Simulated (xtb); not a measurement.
**C2H3ClFNSi (SMILES F[Si]1(Cl)CC=N1): GFN1-xTB**


The results are computed with xtb 6.7.1.

3 further runs of the same task are left out: 3 set aside as unsound or not needed.

## (1) The system as given

The species is C2H3ClFNSi (9 atoms), meant as a singlet with charge 0. As SMILES, `F[Si]1(Cl)CC=N1`.

Bond lengths: F1–Si2 1.733 Å, Si2–Cl3 2.147 Å, Si2–C4 1.759 Å, C4–C5 1.499 Å, Si2–N6 1.604 Å, C5–N6 1.279 Å, C4–H7 1.088 Å, C4–H8 1.087 Å, C5–H9 1.079 Å. Some angles: F1–Si2–Cl3 96.3°, F1–Si2–C4 115.6°, F1–Si2–N6 115.9°, Cl3–Si2–C4 124.6°, Cl3–Si2–N6 121.3°, C4–Si2–N6 85.0°, Si2–C4–C5 76.5°, C4–C5–N6 109.8°, Si2–N6–C5 88.6°, Si2–C4–H7 120.2°.

## (2) Energy and gradient at GFN1-xTB

xcontrol

```
$scc
   broydamp=1.0
$end
```

geom.xyz

```xyz
9

F      0.81674    -2.14445     0.62689
Si     0.77396    -0.44177     0.30815
Cl     2.87644    -0.21757    -0.06396
C     -0.49715     0.09442    -0.78379
C     -0.84929     0.75566     0.51403
N      0.02162     0.45855     1.40258
H     -1.25025    -0.60766    -1.13392
H     -0.28667     0.79904    -1.58493
H     -1.69725     1.39052     0.72083
```

Run with:

```bash
$ xtb geom.xyz --gfn 1 --dipole --input xcontrol --grad -P 1 > geom.out 2> xtb.err
```

Standard output:

```text
* xtb version 6.7.1
[...]
          :  # basis functions                  42          :
[...]
          :  # electrons                        34          :
[...]
          :  Hamiltonian                  GFN1-xTB          :
[...]
          :  net charge                          0          :
          :  unpaired electrons                  0          :
[...]
   *** convergence criteria satisfied after 12 iterations ***
[...]
         ::                     SUMMARY                     ::
         :::::::::::::::::::::::::::::::::::::::::::::::::::::
         :: total energy             -20.336556333835 Eh    ::
         :: gradient norm              0.261343114862 Eh/a0 ::
         :: HOMO-LUMO gap              3.076759463236 eV    ::
         ::.................................................::
         :: SCC energy               -20.516065559394 Eh    ::
         :: -> electrostatic           0.039313777067 Eh    ::
         :: repulsion energy           0.183039804289 Eh    ::
         :: dispersion energy         -0.003530578731 Eh    ::
         :: halogen bond corr.         0.000000000000 Eh    ::
         :: add. restraining           0.000000000000 Eh    ::
         :: total charge               0.000000000000 e     ::
         :::::::::::::::::::::::::::::::::::::::::::::::::::::
[...]
        17        2.0000           -0.4034674             -10.9789 (HOMO)
        18                         -0.2903986              -7.9021 (LUMO)
[...]
     #   Z sym  total        # sym  WBO       # sym  WBO       # sym  WBO
 ---------------------------------------------------------------------------
     1   9      1.233 --     2      1.142
     2  14      4.847 --     3      1.268     6      1.142     1      1.142
                             4      0.971     5      0.254
     3  17      1.397 --     2      1.268
     4   6      3.958 --     2      0.971     5      0.970     8      0.937
                             7      0.934
     5   6      3.938 --     6      1.718     4      0.970     9      0.965
                             2      0.254
     6   7      3.047 --     5      1.718     2      1.142
     7   1      1.001 --     4      0.934
     8   1      1.003 --     4      0.937
     9   1      1.014 --     5      0.965
 ---------------------------------------------------------------------------
[...]
          | TOTAL ENERGY              -20.336556333835 Eh   |
          | GRADIENT NORM               0.261343114862 Eh/α |
          | HOMO-LUMO GAP               3.076759463236 eV   |
           -------------------------------------------------
[...]
```

Standard error:

```text
normal termination of xtb
```

Run time: 0.026 s. Hardware: 1 thread of Arm Neoverse V1, shared host.

## (3) Energy and gradient at GFN1-xTB (ddCOSMO ethanol)

detailed.inp

```
$scc
   broydamp=1.0
$end
```

geom.xyz

```xyz
9

F      0.816740    -2.144450     0.626890
Si     0.773956    -0.441774     0.308153
Cl     2.876440    -0.217570    -0.063960
C     -0.497150     0.094420    -0.783790
C     -0.849290     0.755660     0.514030
N      0.021620     0.458550     1.402580
H     -1.250250    -0.607660    -1.133920
H     -0.286670     0.799040    -1.584930
H     -1.697250     1.390520     0.720830
```

Run with:

```bash
$ xtb geom.xyz --dipole --cosmo ethanol --grad --gfn1 -c 0 -I detailed.inp > run.log
```

Standard output, cut to the lines that bear on the results:

```text
* xtb version 6.7.1
[...]
      * Solvation model:               COSMO
        Solvent                        ethanol
[...]
        Solvent mass                       4.6070E+01 g/mol
[...]
          :  # basis functions                  42          :
[...]
          :  # electrons                        34          :
[...]
          :  Hamiltonian                  GFN1-xTB          :
[...]
          :  net charge                          0          :
          :  unpaired electrons                  0          :
[...]
   *** convergence criteria satisfied after 13 iterations ***
[...]
         ::                     SUMMARY                     ::
         :::::::::::::::::::::::::::::::::::::::::::::::::::::
         :: total energy             -20.354831770359 Eh    ::
         :: w/o Gsasa/hb/shift       -20.343152182911 Eh    ::
         :: gradient norm              0.250950572021 Eh/a0 ::
         :: HOMO-LUMO gap              3.132541495112 eV    ::
         ::.................................................::
         :: SCC energy               -20.534341363251 Eh    ::
         :: -> electrostatic           0.049261036695 Eh    ::
         :: -> Gsolv                  -0.020035062971 Eh    ::
         ::    -> Gelec               -0.008355475524 Eh    ::
         ::    -> Gsasa               -0.011679587448 Eh    ::
         ::    -> Ghb                  0.000000000000 Eh    ::
         ::    -> Gshift               0.000000000000 Eh    ::
         :: repulsion energy           0.183040171609 Eh    ::
         :: dispersion energy         -0.003530578717 Eh    ::
         :: halogen bond corr.         0.000000000000 Eh    ::
[...]
        17        2.0000           -0.3978802             -10.8269 (HOMO)
        18                         -0.2827614              -7.6943 (LUMO)
[...]
          | TOTAL ENERGY              -20.354831770359 Eh   |
          | GRADIENT NORM               0.250950572021 Eh/α |
          | HOMO-LUMO GAP               3.132541495112 eV   |
           -------------------------------------------------
[...]
```

Standard error:

```text
normal termination of xtb
```

It took 0.094 s on 1 thread of Arm Neoverse V1, shared host.

## (4) What came out

At GFN1-xTB:

| quantity | value |
| --- | --- |
| gas phase: total energy | -20.33656 Eh |
| gas phase: dipole moment | 5.30 D |
| gas phase: HOMO energy | -10.98 eV |
| gas phase: LUMO energy | -7.90 eV |
| gas phase: HOMO–LUMO gap | 3.08 eV |
| gas phase: dispersion energy | -9.27 kJ/mol |
| gas phase: largest force on an atom | 10.969 eV/Å |
| ddCOSMO, ethanol: total energy | -20.35483 Eh |
| ddCOSMO, ethanol: dipole moment | 6.06 D |
| ddCOSMO, ethanol: HOMO energy | -10.83 eV |
| ddCOSMO, ethanol: LUMO energy | -7.69 eV |
| ddCOSMO, ethanol: HOMO–LUMO gap | 3.13 eV |
| ddCOSMO, ethanol: dispersion energy | -9.27 kJ/mol |
| ddCOSMO, ethanol: solvent term in the energy | -52.6 kJ/mol |
| ddCOSMO, ethanol: largest force on an atom | 10.374 eV/Å |
| energy change from gas to solvent at fixed shape | -0.497 eV |

The solvent model (ddCOSMO, ethanol) lowers the energy by 0.50 eV (−11.5 kcal/mol) at the same shape. Mulliken charges (ddCOSMO, ethanol) run from -0.38 on N6 to +0.54 on Si2.
